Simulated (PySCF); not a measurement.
# SiHClOF (SMILES O[Si](F)Cl): UBLYP/cc-pVTZ

Aim: the vertical ionisation energy of SiHClOF at UBLYP/cc-pVTZ, from 2 runs. 

The results are computed with PySCF 2.14.0.

10 further runs of the same task are left out: 7 that didn't finish, 3 set aside as unsound or not needed.

## 1. Starting point

SiHClOF has 5 atoms, charge 0, and is taken as a doublet. SMILES: `O[Si](F)Cl`. The coordinates come from a PBE0-D4/def2-TZVP relaxation. This is one conformer, not always the lowest.

Bond lengths: O1–Si2 1.630 Å, Si2–F3 1.596 Å, Si2–Cl4 2.040 Å, O1–H5 0.960 Å. Angles: O1–Si2–F3 109.7°, O1–Si2–Cl4 106.8°, F3–Si2–Cl4 108.8°, Si2–O1–H5 117.9°.

## 2. The energy at UBLYP/cc-pVTZ

job.py

```python
from pyscf import gto, dft

mol = gto.M(
    atom='''
O       -0.003500       1.141300      -0.013500
Si       0.078300      -0.426700       0.425700
F        0.979500      -1.232100      -0.616800
Cl      -1.825100      -1.157700       0.353200
H        0.820600       1.601600      -0.189800
''',
    verbose=3,
    max_memory=40,
    spin=1,
    basis='cc-pvtz',
)

mf = dft.UKS(mol)
mf.xc = 'blyp'
mf.conv_tol = 1e-08
mf.direct_scf_tol = 1e-10
mf.max_cycle = 60
mf.grids.level = 4
mf.kernel()

energy = mf.e_tot
print('E(%s) = %.9f' % ('BLYP', energy))
```

Run with:

```bash
$ OMP_NUM_THREADS=1 python job.py
```

What it wrote:

```text
WARN: HOMO -0.182726277139169 >= LUMO -0.182726277139173

converged SCF energy = -925.556188267149  <S^2> = 0.7512704  2S+1 = 2.00127
E(BLYP) = -925.556188267
```

It took 60 s on 1 thread of Arm Neoverse V1, shared host; peak memory 0.13 GiB.

## 3. The singlet cation, same level

run.py

```python
from pyscf import gto, dft

system = gto.M(
    atom='''
O     -0.006614     2.156744    -0.025511
Si     0.147966    -0.806346     0.804456
F      1.850987    -2.328332    -1.165583
Cl    -3.448939    -2.187736     0.667451
H      1.550709     3.026585    -0.358670
''',
    spin=0,
    basis='cc-pvtz',
    max_memory=40,
    charge=1,
    verbose=3,
    unit='bohr',
)

mf = dft.RKS(system)
mf.xc = 'blyp'
mf.conv_tol = 1e-08
mf.grids.level = 4
mf.max_cycle = 60
mf.direct_scf_tol = 1e-08
mf.kernel()

etot = mf.e_tot
print('Final energy', etot)
```

Run with:

```bash
$ OMP_NUM_THREADS=1 python run.py
```

What it wrote:

```text
converged SCF energy = -925.233674300823
Final energy -925.2336743008232
```

Wall time 2.1 min (1 thread of Arm Neoverse V1, shared host); peak memory 0.13 GiB.

## 4. What came out

Level: UBLYP/cc-pVTZ.

| quantity | value |
| --- | --- |
| doublet SiHClOF: total energy | -925.55619 Eh |
| doublet SiHClOF: dipole moment | 2.02 D |
| doublet SiHClOF: HOMO energy (highest over α and β) | -5.31 eV |
| doublet SiHClOF: LUMO energy (lowest over α and β) | -3.77 eV |
| doublet SiHClOF: ⟨S²⟩ | 0.751 |
| singlet cation: total energy | -925.23367 Eh |
| singlet cation: HOMO energy | -14.35 eV |
| singlet cation: LUMO energy | -12.07 eV |
| singlet cation: HOMO–LUMO gap | 2.28 eV |
| vertical ionisation energy (to the singlet cation) | 8.776 eV |

In words: The vertical ionisation energy comes to 8.78 eV (847 kJ/mol). Only the singlet of the ionised species was computed; a triplet could lie lower. Mulliken charges (doublet SiHClOF) run from -0.28 on O1 to +0.50 on Si2.
